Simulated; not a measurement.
# ZrMoSe4: from a guess to a relaxed structure

Aim: relax a trial structure of ZrMoSe4 and see where it ends.

Computed with an electronic-structure code (DFT PBE, scalar-relativistic, plane waves, PAW, unless a step's input says otherwise).

## (1) The system as given

The structure is cubic, space group F-43m (No. 216). Conventional cell: a = 8.644 Å, b = 8.644 Å, c = 8.644 Å, α = 90.00°, β = 90.00°, γ = 90.00°. Zr (site symmetry -43m) is surrounded by 12 Se at 3.58 Å and 4 Mo at 3.74 Å. Around Mo (site symmetry -43m) lie 12 Se at 3.58 Å and 4 Zr at 3.74 Å. Se (site symmetry 3m) is surrounded by 6 Se at 3.06 Å and 3 Zr at 3.58 Å and 3 Mo at 3.58 Å.

Coordinates:

```
Zr Mo Se
1.0
     0.00000    4.32199    4.32199
     4.32199    0.00000    4.32199
     4.32199    4.32199    0.00000
Zr Mo Se
1 1 4
Direct
  0.00000 0.00000 0.00000
  0.25000 0.25000 0.25000
  0.12500 0.62500 0.62500
  0.62500 0.62500 0.62500
  0.62500 0.12500 0.62500
  0.62500 0.62500 0.12500
```

A structure generator made this guess: species swapped into a database cell of ZrZnNi4 (F-43m, No. 216), with Mo on the Zn sites and Se on the Ni sites. Its size is a rough estimate.

## (2) Probe: one point on a coarse mesh

The input, input.yaml:

```yaml
crystal:
  lattice:
    - [0.0, 4.32198801, 4.32198801]
    - [4.32198801, 0.0, 4.32198801]
    - [4.32198801, 4.32198801, 0.0]
  atoms:
    - { symbol: Zr, position: [0.0, 0.0, 0.0] }
    - { symbol: Mo, position: [0.25, 0.25, 0.25], spin: 1.0 }
    - { symbol: Se, position: [0.125, 0.625, 0.625] }
    - { symbol: Se, position: [0.625, 0.625, 0.625] }
    - { symbol: Se, position: [0.625, 0.125, 0.625] }
    - { symbol: Se, position: [0.625, 0.625, 0.125] }
basis:
  ecutwfc: 420
kpoints:
  mp_grid: { grid: [4, 4, 4] }
hamiltonian:
  xc: pbe
scf:
  occupations: { method: gaussian, width: 0.1 }
  lower_state_search: "off"
output:
  forces: true
  stress: true
  eigenvalues: true
  populations: true
magnetization:
  spin_polarized: true
```

Launch:

```console
> dft run input.yaml --threads 1 --pin off --max-ram 2560MiB --backend cpu --events-out ev --progress --plain --runs-dir out
```

The log of the run, cut to the lines that bear on the results:

```text
Warning: RAYON_NUM_THREADS=1 ignored (pool sized by the plan → 1); use --threads N
[...]
Pseudopotentials: kind: paw
Pseudopotential: Zr, paw, valence charge 12, recommended cutoff 420 eV (normal), Zr.paw
Pseudopotential: Mo, paw, valence charge 14, recommended cutoff 420 eV (normal), Mo.paw
Pseudopotential: Se, paw, valence charge 16, recommended cutoff 420 eV (normal), Se.paw
Functional definition: PBE
[...]
Crystal: 6 atoms, lattice volume = 161.466 Å³
Basis set: ecut = 420 eV, 3143 PW (Γ), exchange–correlation on 90×90×90 points (8 copies of the dense FFT grid, shifted against one another)
Bands: 55, of which v1, the nominal top of the filled ones, is band 45 counted from 1 (44 counted from 0)
Symmetry: 24 space group operations
Space group: F-43m (ITA 216), of the structure as read, at distance tolerance 5.4e-5 Å
Magnetic group: BNS 216.74 (UNI 1576), of the structure as read, at distance tolerance 5.4e-5 Å
k-points: 8 of 64 (time reversal used)
[...]
Starting moments: Σ|m| = 1 μB on 1 of 6 sites
[...]
SCF iter   1: F=—  HF=-31019.374042 eV  |F-HF|=—  |Δ(HF+E_count)|=         —  Δρ=1.02e-1 (↑1.02e-1 ↓8.55e-2)  dr2=1.97e2  dr2_m=3.73e-1  M=0.173 μB ∫|m|=0.268 μB  β_m=0.30  ethr=3.10e-3  ⟨swp⟩=4.8  Hψ=2637  notcnv=0
[...]
spin=Collinear: Kerker preconditioning applied to the charge; magnetization (m = ρ↑ − ρ↓) channel mixes plain (no charge-response kernel on spin).
[...]
Magnetization: 4.6872 μB (47.3436 up, 42.6564 down)
Absolute magnetization: 4.8321 μB (∫|ρ↑−ρ↓|, with the PAW one-centre terms)
Spin contamination: 0.3228 ħ² per cell (⟨S²⟩ above its minimum at these occupations)
Per-site moments (μB) at R_I (Å): [(-0.027749486390011804, 1.4782362970634326), (3.8628990465018895, 1.4782362970634324), (0.06520511342756995, 1.2606441499071552), (0.06520511342756893, 1.2606441499071552), (0.06520511342756949, 1.2606441499071552), (0.06520511342756902, 1.2606441499071552)]
Free energy (F): -31009.395728 eV
[...]
E sigma→0 (E₀):  -31009.376160 eV
Entropy (-TS):   -0.039136 eV (-6.523 meV/atom)
Fermi energy:    9.102293 eV
[...]
--- Forces (eV/Å), atoms counted from 1 ---
  atom   1  Zr     0.00000000    -0.00000000    -0.00000000
  atom   2  Mo    -0.00000000     0.00000000    -0.00000000
  atom   3  Se     0.01118585    -0.01118585    -0.01118585
  atom   4  Se     0.01118585     0.01118585     0.01118585
  atom   5  Se    -0.01118585     0.01118585    -0.01118585
  atom   6  Se    -0.01118585    -0.01118585     0.01118585
[...]
--- Stress (GPa, compression-positive) ---
       -9.675634      -0.000000       0.000000
        0.000000      -9.675634      -0.000000
        0.000000      -0.000000      -9.675634
  P = ⅓ Tr σ = -9.6756 GPa (-96.756 kbar)
--- Band table (eV; the first three rows and the last of 16) ---
[...]
--- Löwdin populations: 6 sites ---
  site symbol       q [e]    m [muB]
     0     Zr     11.3307    -0.0176
     1     Mo     13.6601     4.3228
     2     Se     16.1717     0.0768
     3     Se     16.1717     0.0768
     4     Se     16.1717     0.0768
     5     Se     16.1717     0.0768
  spilling = 0.003584 (of n_electrons = 90.000000)
```

Run time: 17 s. Hardware: 1 thread of Intel Xeon Platinum 8488C (Sapphire Rapids), shared host; peak memory 0.54 GiB.

Per atom:

```csv
atom,moment in the atom's sphere (μB),Löwdin electrons
Zr1,-0.03,11.33
Mo2,3.86,13.66
Se3,0.07,16.17
Se4,0.07,16.17
Se5,0.07,16.17
Se6,0.07,16.17
```

The Löwdin counts miss 0.32 of the 90 electrons, which the atomic orbitals do not span, so they are no charges.

Read-out: pressure -9.7 GPa, largest force 0.02 eV/Å, gap on this mesh none (metal). A cheap, loose relaxation comes first.

## (3) A loose first relaxation

Edit input.yaml of step 2 so:

```diff
@@ -28 +28,6 @@
   spin_polarized: true
+relax:
+  adjacent_minimum: "off"
+  f_tol: 0.04
+  max_steps: 70
+  cell: { stress_tol: 0.4 }
```

Launch:

```console
> dft run input.yaml --threads 1 --pin off --max-ram 2560MiB --backend cpu --events-out ev --progress --plain --runs-dir out
```

The log of the run:

```text
Warning: RAYON_NUM_THREADS=1 ignored (pool sized by the plan → 1); use --threads N
Engine: dft, x86_64-unknown-linux-gnu
Pseudopotentials: kind: paw
Pseudopotential: Zr, paw, valence charge 12, recommended cutoff 420 eV (normal), Zr.paw
Pseudopotential: Mo, paw, valence charge 14, recommended cutoff 420 eV (normal), Mo.paw
Pseudopotential: Se, paw, valence charge 16, recommended cutoff 420 eV (normal), Se.paw
Functional definition: PBE
  parameter kappa = 0.804
  parameter beta = 0.06672455060314922
  exchange = pbe_x(kappa = kappa, mu = beta*pi^2/3)
  correlation = pbe_c(beta = beta)
Crystal: 6 atoms, lattice volume = 161.466 Å³
Basis set: ecut = 420 eV, 3143 PW (Γ), exchange–correlation on 90×90×90 points (8 copies of the dense FFT grid, shifted against one another)
Bands: 55, of which v1, the nominal top of the filled ones, is band 45 counted from 1 (44 counted from 0)
Symmetry: 24 space group operations
Space group: F-43m (ITA 216), of the structure as read, at distance tolerance 5.4e-5 Å
Magnetic group: BNS 216.74 (UNI 1576), of the structure as read, at distance tolerance 5.4e-5 Å
k-points: 8 of 64 (time reversal used)
Non-local potential: Zr, projectors of the file, l = 0: 3, l = 1: 2, l = 2: 2, l = 3: 2
Non-local potential: Mo, projectors of the file, l = 0: 3, l = 1: 2, l = 2: 2, l = 3: 1
Non-local potential: Se, projectors of the file, l = 0: 2, l = 1: 2, l = 2: 3, l = 3: 1
PAW form: soft (Blöchl's): semilocal exchange-correlation on the pseudo side does not see the compensation charge
PAW one-centre angular grid: Zr, 590 points (default); XC on 64 Gauss nodes
PAW one-centre angular grid: Mo, 590 points (default); XC on 64 Gauss nodes
PAW one-centre angular grid: Se, 590 points (default); XC on 64 Gauss nodes
Initial density: superposition of atomic densities (chi_scale 0.1, normalization cell, long waves kept (reshape's long-wave potential 0.01 eV rms))
Starting moments: Σ|m| = 1 μB on 1 of 6 sites
Initial wavefunctions: pseudopotential atomic-orbital guess
Functional: x = pbe(κ = 0.804, μ = 0.2195149727645171), c = pbe(β = 0.06672455060314922)
SCF iter   1: F=—  HF=-31019.374042 eV  |F-HF|=—  |Δ(HF+E_count)|=         —  Δρ=1.02e-1 (↑1.02e-1 ↓8.55e-2)  dr2=1.97e2  dr2_m=3.73e-1  M=0.173 μB ∫|m|=0.268 μB  β_m=0.30  ethr=3.10e-3  ⟨swp⟩=4.8  Hψ=2637  notcnv=0
preconditioner: auto → Kerker (q_TF=auto, 2.475 Å⁻¹)  [metal: Δε(μ)=0.061 eV  Ē_g=6.098 eV  σ=0.100 eV  W_gap=0.31  n_scr=50 (ndim 8)  ℏωp=17.0 eV  f_vac=0.000  D(μ)=7.45/eV (n_scr^D=58)]
spin=Collinear: Kerker preconditioning applied to the charge; magnetization (m = ρ↑ − ρ↓) channel mixes plain (no charge-response kernel on spin).
SCF iter   2: F=—  HF=-31011.608953 eV  |F-HF|=—  |Δ(HF+E_count)|=    7.77e0  Δρ=5.10e-2 (↑4.84e-2 ↓5.10e-2)  dr2=4.95e1  dr2_m=2.61e-2  M=0.762 μB ∫|m|=0.849 μB  β_m=1.00  ethr=3.10e-3  ⟨swp⟩=3.0  Hψ=1942  notcnv=0  defer=43
SCF iter   3: F=—  HF=-31009.241278 eV  |F-HF|=—  |Δ(HF+E_count)|=    2.37e0  Δρ=2.00e-2 (↑1.57e-2 ↓2.00e-2)  dr2=3.77e0  dr2_m=2.52e-2  M=0.983 μB ∫|m|=1.124 μB  β_m=1.00  ethr=3.10e-3  ⟨swp⟩=3.2  Hψ=1544  notcnv=0  defer=43
SCF iter   4: F=—  HF=-31009.010630 eV  |F-HF|=—  |Δ(HF+E_count)|=   2.31e-1  Δρ=1.43e-2 (↑1.33e-2 ↓1.43e-2)  dr2=1.38e0  dr2_m=9.99e-2  M=1.575 μB ∫|m|=1.830 μB  β_m=1.00  ethr=3.10e-3  ⟨swp⟩=2.3  Hψ=1089  notcnv=0  defer=33
SCF iter   5: F=—  HF=-31011.153246 eV  |F-HF|=—  |Δ(HF+E_count)|=    2.14e0  Δρ=5.52e-2 (↑4.36e-2 ↓5.52e-2)  dr2=5.12e1  dr2_m=7.72e-2  M=1.229 μB ∫|m|=2.700 μB  β_m=1.00  ethr=1.54e-3  ⟨swp⟩=3.0  Hψ=2453  notcnv=0  defer=30
SCF iter   6: F=—  HF=-31009.038704 eV  |F-HF|=—  |Δ(HF+E_count)|=    2.11e0  Δρ=2.27e-2 (↑2.27e-2 ↓6.15e-3)  dr2=2.08e0  dr2_m=2.38e-1  M=2.448 μB ∫|m|=3.305 μB  β_m=1.00  ethr=1.54e-3  ⟨swp⟩=3.1  Hψ=2254  notcnv=0  defer=31
SCF iter   7: F=—  HF=-31009.105217 eV  |F-HF|=—  |Δ(HF+E_count)|=   6.65e-2  Δρ=1.01e-2 (↑1.01e-2 ↓7.20e-3)  dr2=1.08e-1  dr2_m=9.22e-2  M=3.022 μB ∫|m|=4.010 μB  β_m=1.00  ethr=1.54e-3  ⟨swp⟩=1.9  Hψ=1089  notcnv=0  defer=31
SCF iter   8: F=—  HF=-31009.256108 eV  |F-HF|=—  |Δ(HF+E_count)|=   1.51e-1  Δρ=7.23e-3 (↑7.23e-3 ↓6.72e-3)  dr2=2.60e-1  dr2_m=4.60e-2  M=3.726 μB ∫|m|=4.567 μB  β_m=1.00  ethr=1.20e-4  ⟨swp⟩=2.2  Hψ=1449  notcnv=0  defer=31
SCF iter   9: F=—  HF=-31009.350364 eV  |F-HF|=—  |Δ(HF+E_count)|=   9.43e-2  Δρ=7.45e-3 (↑7.45e-3 ↓5.19e-3)  dr2=4.81e-1  dr2_m=2.50e-2  M=4.283 μB ∫|m|=4.920 μB  β_m=0.30  ethr=1.20e-4  ⟨swp⟩=2.0  Hψ=1180  notcnv=0  defer=31
Mixer restart at iter 9: flushing history
spin-set hold released at iteration 9 (site moments contracting): the magnetisation degrees of freedom join the quasi-Newton model from the next iteration; the mixer history was flushed
SCF iter  10: F=—  HF=-31009.347579 eV  |F-HF|=—  |Δ(HF+E_count)|=   2.79e-3  Δρ=2.17e-3 (↑1.87e-3 ↓2.17e-3)  dr2=8.58e-3  dr2_m=4.61e-3  M=4.165 μB ∫|m|=4.859 μB  β_m=0.35  ethr=1.20e-4  ⟨swp⟩=1.8  Hψ=1079  notcnv=0  defer=31
SCF iter  11: F=—  HF=-31009.369962 eV  |F-HF|=—  |Δ(HF+E_count)|=   2.24e-2  Δρ=1.79e-3 (↑1.62e-3 ↓1.79e-3)  dr2=4.56e-3  dr2_m=3.52e-3  M=4.241 μB ∫|m|=4.897 μB  β_m=0.68  ethr=9.54e-6  ⟨swp⟩=1.9  Hψ=953  notcnv=0  defer=31
SCF iter  12: F=—  HF=-31009.390946 eV  |F-HF|=—  |Δ(HF+E_count)|=   2.10e-2  Δρ=8.17e-4 (↑5.45e-4 ↓8.17e-4)  dr2=9.41e-4  dr2_m=6.09e-4  M=4.432 μB ∫|m|=4.959 μB  β_m=0.84  ethr=5.07e-6  ⟨swp⟩=2.1  Hψ=1593  notcnv=0  defer=31
SCF iter  13: F=—  HF=-31009.392882 eV  |F-HF|=—  |Δ(HF+E_count)|=   1.94e-3  Δρ=5.13e-4 (↑4.78e-4 ↓5.13e-4)  dr2=1.67e-4  dr2_m=3.31e-4  M=4.495 μB ∫|m|=4.949 μB  β_m=0.92  ethr=1.05e-6  ⟨swp⟩=2.0  Hψ=1138  notcnv=0  defer=31
SCF iter  14: F=—  HF=-31009.394565 eV  |F-HF|=—  |Δ(HF+E_count)|=   1.68e-3  Δρ=4.51e-4 (↑3.34e-4 ↓4.51e-4)  dr2=4.83e-4  dr2_m=1.95e-4  M=4.573 μB ∫|m|=4.913 μB  β_m=0.96  ethr=1.85e-7  ⟨swp⟩=2.9  Hψ=1590  notcnv=0  defer=31
SCF iter  15: F=—  HF=-31009.395422 eV  |F-HF|=—  |Δ(HF+E_count)|=   8.58e-4  Δρ=2.13e-4 (↑2.13e-4 ↓1.84e-4)  dr2=1.80e-4  dr2_m=4.22e-5  M=4.643 μB ∫|m|=4.881 μB  β_m=0.87  ethr=1.85e-7  ⟨swp⟩=2.9  Hψ=1595  notcnv=0  defer=31
SCF iter  16: F=—  HF=-31009.395595 eV  |F-HF|=—  |Δ(HF+E_count)|=   1.73e-4  Δρ=1.13e-4 (↑9.40e-5 ↓1.13e-4)  dr2=6.35e-5  dr2_m=9.96e-6  M=4.678 μB ∫|m|=4.854 μB  β_m=0.93  ethr=1.85e-7  ⟨swp⟩=2.3  Hψ=1554  notcnv=0  defer=31
SCF iter  17: F=—  HF=-31009.395725 eV  |F-HF|=—  |Δ(HF+E_count)|=   1.30e-4  Δρ=2.74e-5 (↑2.74e-5 ↓2.18e-5)  dr2=2.56e-6  dr2_m=5.87e-7  M=4.682 μB ∫|m|=4.841 μB  β_m=0.97  ethr=7.05e-8  ⟨swp⟩=2.1  Hψ=1578  notcnv=0  defer=40
SCF iter  18: F=—  HF=-31009.395728 eV  |F-HF|=—  |Δ(HF+E_count)|=   3.30e-6  Δρ=1.06e-5 (↑1.06e-5 ↓9.96e-6)  dr2=6.80e-7  dr2_m=9.59e-8  M=4.686 μB ∫|m|=4.838 μB  β_m=0.98  ethr=2.85e-9  ⟨swp⟩=2.3  Hψ=1561  notcnv=0  defer=40
iter 19 did not close the SCF: its close was put off until two iterations running show no level that it waits for move by more than its bar (scf_convergence_deferred on its scf_iter line)
SCF iter  19: F=-31009.395728 eV  HF=-31009.395728 eV  |F-HF|=1.36e-8  |Δ(HF+E_count)|=   2.82e-7  Δρ=2.49e-6 (↑1.66e-6 ↓2.49e-6)  dr2=3.87e-8  dr2_m=2.55e-9  M=4.687 μB ∫|m|=4.838 μB  β_m=0.99  ethr=1.11e-10  ⟨swp⟩=7.8  Hψ=3807  notcnv=0
iter 20 did not close the SCF: its close was put off until two iterations running show no level that it waits for move by more than its bar (scf_convergence_deferred on its scf_iter line)
SCF iter  20: F=-31009.395728 eV  HF=-31009.395728 eV  |F-HF|=6.12e-9  |Δ(HF+E_count)|=   1.84e-8  Δρ=8.39e-7 (↑8.39e-7 ↓7.96e-7)  dr2=9.31e-9  dr2_m=2.97e-10  M=4.687 μB ∫|m|=4.838 μB  β_m=1.00  ethr=4.30e-11  ⟨swp⟩=1.7  Hψ=2495  notcnv=0
SCF iter  21: F=-31009.395728 eV  HF=-31009.395728 eV  |F-HF|=8.04e-10  |Δ(HF+E_count)|=  9.82e-10  Δρ=2.88e-7 (↑2.22e-7 ↓2.88e-7)  dr2=1.19e-9  dr2_m=1.34e-11  M=4.687 μB ∫|m|=4.838 μB  ethr=1.03e-11  ⟨swp⟩=1.0  Hψ=1964  notcnv=0
SCF 1 converged in 21 iterations: F = -31009.395728 eV  dr2 = 1.19e-9
relax step   1: F+E_penalty+E_count = -31009.39572849 eV  Δ(F+E_penalty+E_count) = +0.000e0 eV  max|allowed force component| = 1.119e-2 eV/Å  Δτ_max = 0.0000 Å  P = -9.676 GPa  Ω = 161.466 Å³  (21 SCF iters, dr2 threshold 1.00e-7 eV, accepted)
[... 35 lines left out ...]
relax step   2: F+E_penalty+E_count = -31010.51381584 eV  Δ(F+E_penalty+E_count) = -1.118e0 eV  max|allowed force component| = 6.580e-2 eV/Å  Δτ_max = 0.0018 Å  P = -6.355 GPa  Ω = 138.984 Å³  energy of the carried Pulay correction = +1.952e-3 eV  (26 SCF iters, dr2 threshold 6.00e-7 eV, accepted)
[... 20 lines left out ...]
relax step   3: F+E_penalty+E_count = -31010.88633341 eV  Δ(F+E_penalty+E_count) = -3.725e-1 eV  max|allowed force component| = 4.848e-1 eV/Å  Δτ_max = 0.0418 Å  P = +1.135 GPa  Ω = 118.684 Å³  energy of the carried Pulay correction = +3.986e-3 eV  (13 SCF iters, dr2 threshold 6.00e-7 eV, accepted)
[... 17 lines left out ...]
relax step   4: F+E_penalty+E_count = -31010.94629170 eV  Δ(F+E_penalty+E_count) = -5.996e-2 eV  max|allowed force component| = 1.702e-2 eV/Å  Δτ_max = 0.0356 Å  P = +0.278 GPa  Ω = 119.776 Å³  energy of the carried Pulay correction = +3.869e-3 eV  (11 SCF iters, dr2 threshold 6.00e-7 eV, accepted)
[... 14 lines left out ...]
relax step   5: F+E_penalty+E_count = -31010.94319481 eV  Δ(F+E_penalty+E_count) = +3.097e-3 eV  max|allowed force component| = 1.704e-2 eV/Å  Δτ_max = 0.0000 Å  P = +0.272 GPa  Ω = 119.776 Å³  stress off target by 2.72e-1 GPa  SCF on the basis re-selected at this cell (its energy is not comparable with the rows above)  (8 SCF iters)
basis re-selected at this cell: Δ(F+E_penalty+E_count) = +3.097e-3 eV, ΔP = -0.006 GPa vs the last step (what re-selecting the basis moved, of the pressure what is left beyond the Pulay correction that the steps carried, after the strain that the cell walked since its last selection, with what the two solves' SCF thresholds leave and, on support functions, any second-order correction that the steps lacked; it is no measure of the basis error at this ecutwfc). The dense FFT grid was sized anew with the basis: this SCF ran on 40×40×40 points, the steps before it on 45×45×45, so part of this shift can come from that change (see relax.cell in the input reference). This SCF's stress stands 2.72e-1 GPa from its target on what of the cell is left free (relax.cell.stress_tol is 4.00e-1 GPa) and its largest allowed force component is 1.70e-2 eV/Å (relax.f_tol is 4.00e-2 eV/Å): within both
SCF converged after 8 iterations
Magnetization: 1.5308 μB (45.7654 up, 44.2346 down)
Absolute magnetization: 1.9871 μB (∫|ρ↑−ρ↓|, with the PAW one-centre terms)
Spin contamination: 0.2244 ħ² per cell (⟨S²⟩ above its minimum at these occupations)
Per-site moments (μB) at R_I (Å): [(-0.12701028701775488, 1.3384434781245145), (1.5251054527359185, 1.337868136058063), (-0.0053971607159691536, 1.138483667347771), (-0.005397160715968877, 1.138483667347771), (-0.005397160715968688, 1.138483667347771), (-0.005397160715969104, 1.138483667347771)]
Free energy (F): -31010.943195 eV
Harris-Foulkes:  -31010.943195 eV  (|F-HF|=1.53e-10)
Internal energy: -31010.908608 eV  (E = F + TS)
E sigma→0 (E₀):  -31010.925901 eV
Entropy (-TS):   -0.034587 eV (-5.764 meV/atom)
Fermi energy:    13.921831 eV
--- Per-component energies (eV) ---
  E_band       = -1505.719692
  E_kinetic    = 1241.490405
  E_local      = -10243.153363  (includes V_loc(G=0)·N_el)
  E_nonlocal   = -2148.443463
  E_hartree    = 4905.379756
  E_xc         = -759.082862
  E_vxc        = -808.889620  (∫ρ·V_xc dr)
  E_paw        = -13805.166882  (= ΣΔE_a)
  E_vpaw       = 642.519099  (= ΣTr[D̂ρ^β])
  E_aug_tail   = -0.002198  (compensation charges beyond the density's cutoff)
  E_ewald      = -10201.930000
  E_smearing   = -0.034587  (= −TS)
  E_closure    = -0.000000  (closes the sum)
  Σ components = -31010.943195   (vs F -31010.943195, Δ=0.00e0)
--- Forces (eV/Å), atoms counted from 1 ---
  atom   1  Zr     0.00000000     0.00000000    -0.00000000
  atom   2  Mo    -0.00000000    -0.00000000     0.00000000
  atom   3  Se     0.01704387    -0.01704387    -0.01704387
  atom   4  Se     0.01704387     0.01704387     0.01704387
  atom   5  Se    -0.01704387     0.01704387    -0.01704387
  atom   6  Se    -0.01704387    -0.01704387     0.01704387
  max |Σ_I F_I| component: 2.08e-17 eV/Å
--- Stress (GPa, compression-positive) ---
        0.272427       0.000000       0.000000
        0.000000       0.272427      -0.000000
        0.000000      -0.000000       0.272427
  P = ⅓ Tr σ = 0.2724 GPa (2.724 kbar)
--- Band table (eV; the first three rows and the last of 16) ---
  k-point 0 ↑: bands = ["-47.5279", "-36.0185", "-35.1301", "-35.1101", "-35.1101", "-35.1101", "-35.0998", "-35.0998", "-35.0884", "-35.0884", "-35.0884", "-35.0690", "-35.0690", "-35.0690", "-35.0212", "-35.0212", "-35.0212", "-35.0176", "-35.0176", "-35.0123", "-35.0123", "-35.0123", "-21.6500", "-21.6500", "-21.6500", "-13.9831", "-13.9831", "-13.9831", "-3.1627", "1.1565", "1.1565", "1.1565", "4.8519", "7.2806", "7.2806", "7.2806", "8.3056", "8.3056", "12.0323", "12.9594", "12.9594", "12.9594", "14.0862", "14.0862", "14.9941", "14.9941", "14.9941", "15.3703", "15.3703", "15.3703", "16.1827", "16.1827", "16.4496", "16.4496", "16.4496"]
[... 3 lines left out ...]
--- Relaxed structure (4 steps of the walk, 4 accepted, 1 SCFs on fresh bases) ---
  F+E_penalty+E_count = -31010.94319481 eV   max|allowed force component| = 1.704e-2 eV/Å   (the final SCF, on the basis selected at the relaxed cell)
  cell:  # Å, volume = 119.7755 Å³
    - [-2.0263113303546044e-33, 3.9124252927187935, 3.9124252927187935]
    - [3.9124252927187935, 8.470599419986145e-33, 3.9124252927187935]
    - [3.9124252927187935, 3.9124252927187935, -3.1595867715707276e-33]
  atoms:
    - { symbol: Zr, position: [-1.2542864186306563e-19, 1.2542864186306563e-19, -1.4215246077814039e-19] }
    - { symbol: Mo, position: [0.25, 0.25, 0.25] }
    - { symbol: Se, position: [0.12588677623387312, 0.6247044079220423, 0.6247044079220423] }
    - { symbol: Se, position: [0.6247044079220423, 0.6247044079220423, 0.6247044079220423] }
    - { symbol: Se, position: [0.6247044079220423, 0.12588677623387312, 0.6247044079220423] }
    - { symbol: Se, position: [0.6247044079220423, 0.6247044079220423, 0.12588677623387312] }
--- Löwdin populations: 6 sites ---
  site symbol       q [e]    m [muB]
     0     Zr     11.5672    -0.1789
     1     Mo     13.9413     1.7346
     2     Se     15.9922    -0.0088
     3     Se     15.9922    -0.0088
     4     Se     15.9922    -0.0088
     5     Se     15.9922    -0.0088
  spilling = 0.005809 (of n_electrons = 90.000000)
```

Wall time 69 s (1 thread of Intel Xeon Platinum 8488C (Sapphire Rapids), shared host); peak memory 0.57 GiB.

Step by step:

| step | E - E(step 1) (eV/cell) | largest force component (eV/Å) | pressure (GPa) | volume (Å³) |
| --- | --- | --- | --- | --- |
| 1 | 0.0000 | 0.0112 | -9.68 | 161.47 |
| 2 | -1.1181 | 0.0658 | -6.36 | 138.98 |
| 3 | -1.4906 | 0.4848 | 1.13 | 118.68 |
| 4 | -1.5506 | 0.0170 | 0.28 | 119.78 |
| 5 | -1.5475 | 0.0170 | 0.27 | 119.78 |

Step 1 is the start. Step 5 repeats the geometry before it on a plane-wave basis chosen anew for that cell, so its energy need not be comparable with the rows above.

Lengths and angles in the start's conventional setting:

|  | before | after | change |
| --- | --- | --- | --- |
| a (Å) | 8.644 | 7.825 | -9.5 % |
| b (Å) | 8.644 | 7.825 | -9.5 % |
| c (Å) | 8.644 | 7.825 | -9.5 % |
| volume (Å³/atom) | 26.91 | 19.96 | -25.8 % |
| shortest distance (Å) | 3.056 | 2.760 | -9.7 % |
| space group (0.01 Å) | F-43m | F-43m | same |

The run keeps the 24 symmetry operations of the start, so it could not have lowered the symmetry.

Per atom:

```csv
atom,moment in the atom's sphere (μB),Löwdin electrons
Zr1,-0.13,11.57
Mo2,1.53,13.94
Se3,-0.01,15.99
Se4,-0.01,15.99
Se5,-0.01,15.99
Se6,-0.01,15.99
```

The Löwdin counts miss 0.52 of the 90 electrons, which the atomic orbitals do not span, so they are no charges.

[end of part 1 of 2]
